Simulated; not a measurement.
# FH4NO2Si: molecular dynamics

Purpose: to follow the molecule's vibrations and see whether its bonds hold. The start is relaxed first. Runs: 150 steps of 0.5 fs at constant energy (fourth-order Milne integrator), with velocities drawn for 300 K; 150 steps of 1 fs under a Nosé-Hoover thermostat at 400 K. SMILES of the start: N[Si](O)(O)F.

All numbers below are computed with an electronic-structure code (RKS CAM-B3LYP-D4/def2-SVP).

## Step 1: The starting structure

Bond lengths: Si1–N2 1.820 Å, N2–H3 1.060 Å, N2–H4 1.060 Å, Si1–O5 1.680 Å, O5–H6 1.010 Å, Si1–O7 1.679 Å, O7–H8 1.010 Å, Si1–F9 1.589 Å. Angles: Si1–N2–H3 120.0°, Si1–N2–H4 120.0°, H3–N2–H4 120.0°, N2–Si1–O5 109.4°, N2–Si1–O7 109.5°, N2–Si1–F9 109.5°, O5–Si1–O7 109.5°, O5–Si1–F9 109.5°, O7–Si1–F9 109.5°, Si1–O5–H6 109.5°, Si1–O7–H8 109.5°.

Coordinates:

```xyz
9

Si    0.0000    0.0000    0.0000
N     0.0000    0.0000    1.8200
H    -0.8770   -0.2713    2.3500
H     0.8770    0.2713    2.3500
O     1.5842    0.0000   -0.5594
H     1.9006   -0.9521   -0.6761
O    -0.7913    1.3709   -0.5594
H    -1.7491    1.1401   -0.7818
F    -0.7489   -1.2974   -0.5295
```

## Step 2: Relaxing the start

Input file input.yaml:

```yaml
crystal:
  periodic: [false, false, false]
  atoms:
    - { symbol: Si, position_ang: [0.0, 0.0, 0.0] }
    - { symbol: "N", position_ang: [0.0, 0.0, 1.82] }
    - { symbol: H, position_ang: [-0.877, -0.2713, 2.35] }
    - { symbol: H, position_ang: [0.877, 0.2713, 2.35] }
    - { symbol: O, position_ang: [1.5842, 0.0, -0.5594] }
    - { symbol: H, position_ang: [1.9006, -0.9521, -0.6761] }
    - { symbol: O, position_ang: [-0.7913, 1.3709, -0.5594] }
    - { symbol: H, position_ang: [-1.7491, 1.1401, -0.7818] }
    - { symbol: F, position_ang: [-0.7489, -1.2974, -0.5295] }
basis:
  gaussian: { orbitals: def2-SVP }
hamiltonian:
  xc: cam_b3lyp
  dispersion: d4
relax:
  f_tol: 0.02
  max_steps: 40
output:
  orbitals: {}
```

Run with:

```bash
$ dft run input.yaml --threads 2 --pin off --max-ram 3072MiB --backend cpu --events-out ev --progress --plain --runs-dir out
```

Standard output, shortened:

```text
Warning: RAYON_NUM_THREADS=2 ignored (pool sized by the plan → 2); use --threads N
[...]
Functional definition: CAM-B3LYP
[...]
965 factors; integrals over basis functions are off by at most 3.1e-4 eV
303 factors; integrals over basis functions are off by at most 8.6e-7 eV
[...]
mean field -16236.88852928 eV, -596.6946476927 hartree, gradient 1.3e-5 eV, S^2 0.000000; 0 other end points of the search recorded, 0 dependent functions left out
[...]
reference -16236.88863664 eV, -596.6946516382 hartree; 25, 25 occupied and 69, 69 virtual orbitals, 965 factors
relax step   1: F+E_penalty+E_count = -16237.03260181 eV  Δ(F+E_penalty+E_count) = +0.000e0 eV  max|allowed force component| = 2.879e0 eV/Å  Δτ_max = 0.0000 Å  (26 SCF iters, accepted)
[...]
relax step   3: F+E_penalty+E_count = -16237.58228864 eV  Δ(F+E_penalty+E_count) = -1.093e-1 eV  max|allowed force component| = 4.118e-1 eV/Å  Δτ_max = 0.0508 Å  (26 SCF iters, accepted)
[...]
relax step   5: F+E_penalty+E_count = -16237.62034539 eV  Δ(F+E_penalty+E_count) = -2.005e-2 eV  max|allowed force component| = 1.752e-1 eV/Å  Δτ_max = 0.0609 Å  (26 SCF iters, accepted)
[...]
relax step   7: F+E_penalty+E_count = -16237.69767226 eV  Δ(F+E_penalty+E_count) = -3.074e-2 eV  max|allowed force component| = 2.084e-1 eV/Å  Δτ_max = 0.2000 Å  (30 SCF iters, accepted)
[...]
relax step   9: F+E_penalty+E_count = -16237.71399955 eV  Δ(F+E_penalty+E_count) = -5.949e-3 eV  max|allowed force component| = 2.909e-2 eV/Å  Δτ_max = 0.0841 Å  (25 SCF iters, accepted)
[...]
relax step  10: F+E_penalty+E_count = -16237.68050154 eV  Δ(F+E_penalty+E_count) = +3.350e-2 eV  max|allowed force component| = 1.624e0 eV/Å  Δτ_max = 0.1953 Å  (28 SCF iters, rejected (line search))
[...]
```

## Step 3: The log goes on: start relaxed

The log, continued, shortened:

```text
965 factors; integrals over basis functions are off by at most 7.3e-4 eV
303 factors; integrals over basis functions are off by at most 7.8e-7 eV
mean field -16237.57332097 eV, -596.7198133233 hartree, gradient 1.3e-5 eV, S^2 0.000000; 0 other end points of the search recorded, 0 dependent functions left out
[...]
reference -16237.57342299 eV, -596.7198170724 hartree; 25, 25 occupied and 69, 69 virtual orbitals, 965 factors
relax step  11: F+E_penalty+E_count = -16237.71999309 eV  Δ(F+E_penalty+E_count) = -5.994e-3 eV  max|allowed force component| = 5.315e-2 eV/Å  Δτ_max = 0.0976 Å  (28 SCF iters, accepted)
[...]
relax step  16: F+E_penalty+E_count = -16237.73232720 eV  Δ(F+E_penalty+E_count) = -1.273e-3 eV  max|allowed force component| = 1.986e-1 eV/Å  Δτ_max = 0.0962 Å  (28 SCF iters, accepted)
[...]
Total energy: -16237.73406068 eV, -596.7257203987 hartree
Atom 0 at    -0.150023    -0.073796     0.128168 Å, force     0.010775     0.000873    -0.016840 eV/Å
Atom 1 at     0.140708    -0.130153     1.798417 Å, force    -0.006811    -0.002555    -0.005002 eV/Å
Atom 2 at    -0.453652    -0.701137     2.388143 Å, force     0.004544     0.003132    -0.000749 eV/Å
Atom 3 at     0.527914     0.660717     2.299091 Å, force    -0.001853    -0.000779     0.000685 eV/Å
Atom 4 at     1.211998    -0.056267    -0.793596 Å, force    -0.013450    -0.002513     0.008650 eV/Å
Atom 5 at     1.867477    -0.739564    -0.619786 Å, force    -0.000561     0.002516     0.000456 eV/Å
Atom 6 at    -1.015573     1.236568    -0.338037 Å, force     0.000874     0.003162     0.006058 eV/Å
Atom 7 at    -0.953238     1.490999    -1.264852 Å, force     0.003851     0.001613    -0.000136 eV/Å
Atom 8 at    -0.980111    -1.425867    -0.183749 Å, force     0.002630    -0.005449     0.006877 eV/Å
Dipole moment:     0.285409     0.056777     0.197926 e Å
```

Wall time 69 s (2 threads of Intel Xeon Platinum 8259CL at 2.50GHz (Skylake/Cascade Lake), shared host); peak memory 0.24 GiB.

Step by step:

```tsv
step	energy from step 1 (eV)	largest force component (eV/Å)
1	0.0000	2.8789
2	-0.4404	1.5159
3	-0.5497	0.4118
4	-0.5677	0.3417
5	-0.5877	0.1752
6	-0.6343	0.5318
7	-0.6651	0.2084
8	-0.6754	0.1803
9	-0.6814	0.0291
10x	-0.6479	1.6240
11	-0.6874	0.0531
12	-0.6896	0.3009
13	-0.6976	0.0395
14x	-0.6915	0.3698
15	-0.6985	0.0146
16	-0.6997	0.1986
17	-0.7014	0.0168
```

Step 1 is the start. 2 steps were tried and not accepted (marked x).

After: Bond lengths: Si1–N2 1.696 Å, N2–H3 1.013 Å, N2–H4 1.013 Å, Si1–O5 1.645 Å, O5–H6 0.963 Å, Si1–O7 1.638 Å, O7–H8 0.963 Å, Si1–F9 1.617 Å. Angles: Si1–N2–H3 119.4°, Si1–N2–H4 121.8°, H3–N2–H4 112.1°, N2–Si1–O5 114.2°, N2–Si1–O7 113.4°, N2–Si1–F9 104.5°, O5–Si1–O7 105.6°, O5–Si1–F9 109.0°, O7–Si1–F9 110.0°, Si1–O5–H6 117.1°, Si1–O7–H8 116.8°.

## Step 4: Run 1

150 steps of 0.5 fs at constant energy (fourth-order milne integrator), with velocities drawn for 300 K, from the relaxed start.

Input file input.yaml:

```yaml
crystal:
  periodic: [false, false, false]
  atoms:
    - { symbol: Si, position_ang: [-0.150023, -0.073796, 0.128168] }
    - { symbol: "N", position_ang: [0.140708, -0.130153, 1.798417] }
    - { symbol: H, position_ang: [-0.453652, -0.701137, 2.388143] }
    - { symbol: H, position_ang: [0.527914, 0.660717, 2.299091] }
    - { symbol: O, position_ang: [1.211998, -0.056267, -0.793596] }
    - { symbol: H, position_ang: [1.867477, -0.739564, -0.619786] }
    - { symbol: O, position_ang: [-1.015573, 1.236568, -0.338037] }
    - { symbol: H, position_ang: [-0.953238, 1.490999, -1.264852] }
    - { symbol: F, position_ang: [-0.980111, -1.425867, -0.183749] }
basis:
  gaussian: { orbitals: def2-SVP }
hamiltonian:
  xc: cam_b3lyp
  dispersion: d4
md:
  timestep: 0.5
  n_steps: 150
  ensemble: nve_milne
  temperature: 300.0
  initial_velocities: maxwell_boltzmann
  seed: 727502
```

Run with:

```bash
$ dft run input.yaml --threads 2 --pin off --max-ram 3072MiB --backend cpu --events-out ev --progress --plain --runs-dir out
```

Standard output, shortened:

```text
Warning: RAYON_NUM_THREADS=2 ignored (pool sized by the plan → 2); use --threads N
[...]
[... 1 set-up line as earlier in the session ...]
[...]
959 factors; integrals over basis functions are off by at most 3.7e-4 eV
303 factors; integrals over basis functions are off by at most 9.1e-7 eV
[...]
mean field -16237.58734642 eV, -596.7203287490 hartree, gradient 1.1e-5 eV, S^2 0.000000; 0 other end points of the search recorded, 0 dependent functions left out
[...]
reference -16237.58744827 eV, -596.7203324918 hartree; 25, 25 occupied and 69, 69 virtual orbitals, 959 factors
md step     0: t =     0.00 fs  T =   300.0 K  F+E_penalty+E_count = -16237.73396031 eV  E_kin = 0.271446 eV  conserved = -16237.46251432 eV  (26 SCF iters)
[...]
md step    18: t =     9.00 fs  T =   208.3 K  F+E_penalty+E_count = -16237.65107445 eV  E_kin = 0.188461 eV  conserved = -16237.46261319 eV  (26 SCF iters)
[...]
md step    36: t =    18.00 fs  T =   206.8 K  F+E_penalty+E_count = -16237.64969022 eV  E_kin = 0.187092 eV  conserved = -16237.46259865 eV  (26 SCF iters)
[...]
md step    54: t =    27.00 fs  T =   143.3 K  F+E_penalty+E_count = -16237.59225737 eV  E_kin = 0.129682 eV  conserved = -16237.46257571 eV  (26 SCF iters)
[...]
md step    72: t =    36.00 fs  T =   136.1 K  F+E_penalty+E_count = -16237.58570333 eV  E_kin = 0.123152 eV  conserved = -16237.46255117 eV  (26 SCF iters)
md step    73: t =    36.50 fs  T =   145.6 K  F+E_penalty+E_count = -16237.59422004 eV  E_kin = 0.131784 eV  conserved = -16237.46243625 eV  (26 SCF iters)
md step    74: t =    37.00 fs  T =   147.7 K  F+E_penalty+E_count = -16237.59620411 eV  E_kin = 0.133647 eV  conserved = -16237.46255694 eV  (26 SCF iters)
```

## Step 5: The output, continued: dynamics from the start

The log, continued, shortened:

```text
md step    75: t =    37.50 fs  T =   140.9 K  F+E_penalty+E_count = -16237.59002635 eV  E_kin = 0.127460 eV  conserved = -16237.46256609 eV  (26 SCF iters)
[...]
md step    94: t =    47.00 fs  T =   141.8 K  F+E_penalty+E_count = -16237.59077207 eV  E_kin = 0.128303 eV  conserved = -16237.46246868 eV  (26 SCF iters)
[...]
md step   113: t =    56.50 fs  T =   137.4 K  F+E_penalty+E_count = -16237.58690909 eV  E_kin = 0.124326 eV  conserved = -16237.46258263 eV  (26 SCF iters)
[...]
md step   132: t =    66.00 fs  T =   151.4 K  F+E_penalty+E_count = -16237.59950429 eV  E_kin = 0.136978 eV  conserved = -16237.46252653 eV  (26 SCF iters)
[...]
md step   149: t =    74.50 fs  T =   174.2 K  F+E_penalty+E_count = -16237.62022545 eV  E_kin = 0.157625 eV  conserved = -16237.46260068 eV  (26 SCF iters)
[...]
Total energy: -16237.60137512 eV, -596.7208442941 hartree
Atom 0 at    -0.143135    -0.083704     0.146461 Å, force    -0.819440     0.783890     0.173257 eV/Å
Atom 1 at     0.044989     0.001750     1.828169 Å, force    -0.183317     0.101670    -1.634486 eV/Å
Atom 2 at     0.377113    -0.737151     2.386774 Å, force     0.454439    -1.023150     0.807505 eV/Å
Atom 3 at    -0.157048     0.836679     2.323628 Å, force    -0.205252     0.827522     0.471914 eV/Å
Atom 4 at     1.172416    -0.180357    -0.797605 Å, force     0.888140     1.233939     0.539875 eV/Å
Atom 5 at     1.264329    -0.883508    -1.412478 Å, force     0.050598    -1.019595    -0.782563 eV/Å
Atom 6 at    -0.996146     1.286715    -0.253312 Å, force     0.161914    -0.695445     0.483805 eV/Å
Atom 7 at    -0.825611     1.695335    -1.103169 Å, force     0.107636    -0.031270    -0.186978 eV/Å
Atom 8 at    -0.885255    -1.456829    -0.268450 Å, force    -0.454717    -0.177560     0.127670 eV/Å
Dipole moment:     0.239993     0.031655    -0.015753 e Å
```

Run time: 8.8 min. Hardware: 2 threads of Intel Xeon Platinum 8259CL at 2.50GHz (Skylake/Cascade Lake), shared host; peak memory 0.24 GiB.

## Step 6: The trajectory

The trajectory, every 8 steps (energies from step 0):

```tsv
time (fs)	T (K)	potential energy change (meV/atom)	total energy change (meV/atom)
0.0	300	0.0	0.00
4.0	258	4.2	0.00
8.0	184	11.6	0.00
12.0	145	15.6	0.00
16.0	141	16.0	0.00
20.0	148	15.3	0.00
24.0	134	16.7	0.00
28.0	137	16.4	0.00
32.0	152	14.9	-0.01
36.0	136	16.5	0.00
40.0	124	17.7	0.00
44.0	100	20.1	0.00
48.0	107	19.4	0.00
52.0	127	17.4	0.00
56.0	160	14.1	0.01
60.0	169	13.1	0.00
64.0	184	11.7	-0.01
68.0	180	12.1	0.00
72.0	142	15.9	0.00
75.0	153	14.7	0.00
```

time (fs), T (K) and a bar:
```
      0.0        300 ##############################
      3.5        245 ######################
      6.5        165 ##########
     10.0        179 ############
     13.0        192 ##############
     16.5        154 ########
     19.5        167 ##########
     23.0        181 ############
     26.0        121 ###
     29.5        101 
     32.5        144 ######
     36.0        136 #####
     39.0        108 #
     42.5        132 #####
     45.5        139 ######
     49.0        110 #
     52.0        127 ####
     55.5        169 ##########
     58.5        122 ###
     62.0        109 #
     65.0        193 ##############
     68.5        198 ###############
     71.5        128 ####
     75.0        153 ########
```

## Step 7: Positions and forces

Positions (Å) and forces (eV/Å):

```xyz
9
time_fs=9.5 T=200 dE=0.0901
Si   -0.139   -0.083    0.127   -1.077    0.817   -0.077
N     0.105   -0.114    1.787    0.141   -0.050   -0.048
H    -0.284   -0.850    2.346   -0.157   -0.213    0.320
H     0.526    0.637    2.308    0.078    0.149    0.180
O     1.227   -0.030   -0.788    0.141   -1.052   -0.196
H     1.640   -0.916   -0.839   -0.007    0.708   -0.081
O    -1.021    1.254   -0.339    0.682   -0.719   -0.100
H    -0.796    1.488   -1.251   -0.181    0.145    0.107
F    -0.984   -1.442   -0.165    0.380    0.215   -0.105
9
time_fs=19.0 T=189 dE=0.1004
Si   -0.153   -0.073    0.123    0.317   -0.289    0.206
N     0.074   -0.108    1.796   -0.035    0.247   -0.410
H    -0.116   -0.922    2.337   -0.230   -0.694    0.322
H     0.503    0.610    2.345    0.230    0.499    0.168
O     1.237   -0.033   -0.790   -0.143   -1.232   -0.436
H     1.554   -0.899   -1.138   -0.281    0.995    0.453
O    -0.997    1.241   -0.341   -0.075    0.338   -0.266
H    -0.755    1.598   -1.207   -0.084   -0.082    0.192
F    -0.973   -1.450   -0.150    0.301    0.219   -0.228
9
time_fs=28.0 T=137 dE=0.1478
Si   -0.161   -0.068    0.125    1.011   -0.614    0.385
N     0.046   -0.104    1.818   -0.205    0.405   -1.082
H     0.008   -0.990    2.283    0.042   -0.371    0.390
H     0.486    0.640    2.329    0.128    0.150    0.299
O     1.223   -0.054   -0.795    0.146   -0.822   -0.580
H     1.527   -0.793   -1.369   -0.506    0.762    0.839
O    -0.979    1.238   -0.347   -0.622    0.833   -0.085
H    -0.749    1.706   -1.158    0.063   -0.248    0.124
F    -0.950   -1.449   -0.146   -0.058   -0.096   -0.290
9
time_fs=37.5 T=141 dE=0.1439
Si   -0.144   -0.076    0.135   -0.557    0.643   -0.105
N     0.016   -0.093    1.817   -0.012    0.292   -0.395
H     0.162   -0.970    2.269   -0.009   -0.809    0.284
H     0.444    0.632    2.358    0.158    0.640    0.160
O     1.199   -0.077   -0.796    0.800   -0.616   -0.849
H     1.399   -0.745   -1.483   -0.316    0.543    0.773
O    -0.988    1.264   -0.348    0.124   -0.257    0.254
H    -0.664    1.709   -1.141   -0.021   -0.210    0.151
F    -0.928   -1.451   -0.155   -0.167   -0.226   -0.274
9
time_fs=47.0 T=142 dE=0.1432
Si   -0.141   -0.069    0.143   -0.983    0.229    0.061
N     0.002   -0.081    1.826   -0.254    0.348   -1.082
H     0.251   -0.950    2.234    0.275   -0.833    0.691
H     0.344    0.718    2.314    0.249    0.571    0.534
O     1.200   -0.100   -0.806    0.304   -0.299   -0.360
H     1.194   -0.772   -1.504    0.101    0.186    0.239
O    -0.994    1.276   -0.330    0.492   -0.507    0.091
H    -0.567    1.628   -1.122   -0.225    0.154    0.008
F    -0.911   -1.462   -0.176    0.041    0.150   -0.183
9
time_fs=56.0 T=160 dE=0.1272
Si   -0.161   -0.057    0.150    0.723   -0.936   -0.177
N     0.006   -0.066    1.831   -0.088    0.377   -0.562
H     0.327   -0.871    2.323    0.179   -0.716    0.293
H     0.224    0.773    2.333    0.028    0.534    0.238
O     1.212   -0.126   -0.821   -0.684    0.002    0.483
H     1.080   -0.807   -1.491    0.247   -0.064   -0.088
O    -0.981    1.267   -0.307   -0.260    0.391   -0.103
H    -0.615    1.650   -1.113   -0.115    0.087   -0.011
F    -0.895   -1.467   -0.203   -0.030    0.326   -0.072
9
time_fs=65.5 T=175 dE=0.1134
Si   -0.163   -0.068    0.152    0.887   -0.171   -0.257
N     0.024   -0.037    1.840   -0.356    0.371   -1.428
H     0.365   -0.803    2.366    0.364   -0.877    0.578
H     0.038    0.830    2.331   -0.003    0.632    0.396
O     1.196   -0.157   -0.818   -0.203    0.724    0.972
H     1.147   -0.838   -1.477    0.029   -0.607   -0.512
O    -0.979    1.273   -0.286   -0.443    0.098    0.410
H    -0.756    1.726   -1.100    0.142   -0.060   -0.171
F    -0.881   -1.460   -0.236   -0.417   -0.109    0.013
9
time_fs=75.0 T=153 dE=0.1327
Si   -0.143   -0.084    0.146   -0.819    0.784    0.173
N     0.045    0.002    1.828   -0.183    0.102   -1.635
H     0.377   -0.737    2.387    0.454   -1.023    0.807
H    -0.157    0.837    2.324   -0.205    0.828    0.472
O     1.172   -0.180   -0.798    0.888    1.234    0.540
H     1.264   -0.883   -1.413    0.051   -1.020   -0.783
O    -0.996    1.287   -0.253    0.162   -0.695    0.484
H    -0.826    1.695   -1.103    0.108   -0.031   -0.187
F    -0.885   -1.457   -0.268   -0.455   -0.178    0.128
```

On run 1: The temperature starts at 300 K and averages 142 K in the second half, where it ranges from 99 to 201 K; a mean near half the start is what vibrations about a minimum give, since they share energy equally between motion and strain. The total energy strays from its start by at most 0.02 meV/atom, 0.1 % of the mean kinetic energy, which is good for a step of 0.5 fs. The bonding pattern survives the run.

## Step 8: Run 2

150 steps of 1 fs under a Nosé-Hoover thermostat at 400 K, from the relaxed start.

input.yaml: that of step 4 with these lines changed.

```diff
@@ -18,7 +18,7 @@
 md:
-  timestep: 0.5
+  timestep: 1.0
   n_steps: 150
-  ensemble: nve_milne
-  temperature: 300.0
+  ensemble: nvt_nose_hoover
+  temperature: 400.0
   initial_velocities: maxwell_boltzmann
-  seed: 727502
+  seed: 159223
```

Run with:

```bash
$ dft run input.yaml --threads 2 --pin off --max-ram 3072MiB --backend cpu --events-out ev --progress --plain --runs-dir out
```

Standard output, shortened:

```text
Warning: RAYON_NUM_THREADS=2 ignored (pool sized by the plan → 2); use --threads N
[...]
[... 1 set-up line as earlier in the session ...]
[...]
959 factors; integrals over basis functions are off by at most 3.7e-4 eV
303 factors; integrals over basis functions are off by at most 9.1e-7 eV
[...]
mean field -16237.58734642 eV, -596.7203287490 hartree, gradient 1.1e-5 eV, S^2 0.000000; 0 other end points of the search recorded, 0 dependent functions left out
[...]
reference -16237.58744827 eV, -596.7203324918 hartree; 25, 25 occupied and 69, 69 virtual orbitals, 959 factors
md step     0: t =     0.00 fs  T =   400.0 K  F+E_penalty+E_count = -16237.73396031 eV  E_kin = 0.361928 eV  conserved = -16237.37203232 eV  (26 SCF iters)
[...]
md step    19: t =    19.00 fs  T =   203.0 K  F+E_penalty+E_count = -16237.53387794 eV  E_kin = 0.183674 eV  conserved = -16237.35303738 eV  (26 SCF iters, 3 dispersion substeps)
[...]
md step    38: t =    38.00 fs  T =   273.8 K  F+E_penalty+E_count = -16237.60170029 eV  E_kin = 0.247761 eV  conserved = -16237.36547495 eV  (25 SCF iters, 3 dispersion substeps)
[...]
md step    57: t =    57.00 fs  T =   170.9 K  F+E_penalty+E_count = -16237.47674491 eV  E_kin = 0.154671 eV  conserved = -16237.35158060 eV  (26 SCF iters, 3 dispersion substeps)
[...]
md step    74: t =    74.00 fs  T =   108.7 K  F+E_penalty+E_count = -16237.39653501 eV  E_kin = 0.098341 eV  conserved = -16237.34949780 eV  (26 SCF iters, 3 dispersion substeps)
md step    75: t =    75.00 fs  T =   205.5 K  F+E_penalty+E_count = -16237.50184161 eV  E_kin = 0.185923 eV  conserved = -16237.36833470 eV  (25 SCF iters, 3 dispersion substeps)
```

## Step 9: The output, continued: dynamics from the start

Output, continued, shortened:

```text
md step    76: t =    76.00 fs  T =   202.9 K  F+E_penalty+E_count = -16237.49538388 eV  E_kin = 0.183569 eV  conserved = -16237.36569592 eV  (25 SCF iters, 3 dispersion substeps)
[...]
md step    94: t =    94.00 fs  T =   141.7 K  F+E_penalty+E_count = -16237.39204799 eV  E_kin = 0.128187 eV  conserved = -16237.34969615 eV  (26 SCF iters, 3 dispersion substeps)
[...]
md step   112: t =   112.00 fs  T =   224.4 K  F+E_penalty+E_count = -16237.43024397 eV  E_kin = 0.203014 eV  conserved = -16237.35353752 eV  (27 SCF iters, 3 dispersion substeps)
[...]
md step   130: t =   130.00 fs  T =   330.8 K  F+E_penalty+E_count = -16237.49233662 eV  E_kin = 0.299270 eV  conserved = -16237.35599822 eV  (25 SCF iters, 3 dispersion substeps)
[...]
Total energy: -16237.47648016 eV, -596.7162544890 hartree
Atom 0 at    -0.130779    -0.077065     0.127824 Å, force    -1.525041    -0.291796    -0.131368 eV/Å
Atom 1 at     0.176534    -0.173513     1.806288 Å, force    -0.749815    -0.079441     0.136287 eV/Å
Atom 2 at    -0.619116    -0.553594     2.346796 Å, force     0.704918     0.242419    -0.256241 eV/Å
Atom 3 at     0.618669     0.598581     2.304470 Å, force    -0.106782    -0.171479    -0.144586 eV/Å
Atom 4 at     1.215120     0.008475    -0.778957 Å, force     1.121360    -1.042600     0.037776 eV/Å
Atom 5 at     1.866270    -0.693046    -0.569879 Å, force    -0.345437     0.601443    -0.295187 eV/Å
Atom 6 at    -1.011841     1.208640    -0.394444 Å, force    -0.684485    -2.090587     4.417971 eV/Å
Atom 7 at    -0.897598     1.611210    -1.186068 Å, force     0.693321     1.823756    -3.947601 eV/Å
Atom 8 at    -1.039669    -1.433447    -0.158789 Å, force     0.891961     1.008285     0.182950 eV/Å
Dipole moment:     0.338420     0.163754     0.226811 e Å
```

Run time: 10 min. Hardware: 2 threads of Intel Xeon Platinum 8259CL at 2.50GHz (Skylake/Cascade Lake), shared host; peak memory 0.24 GiB.

[end of part 1 of 2]
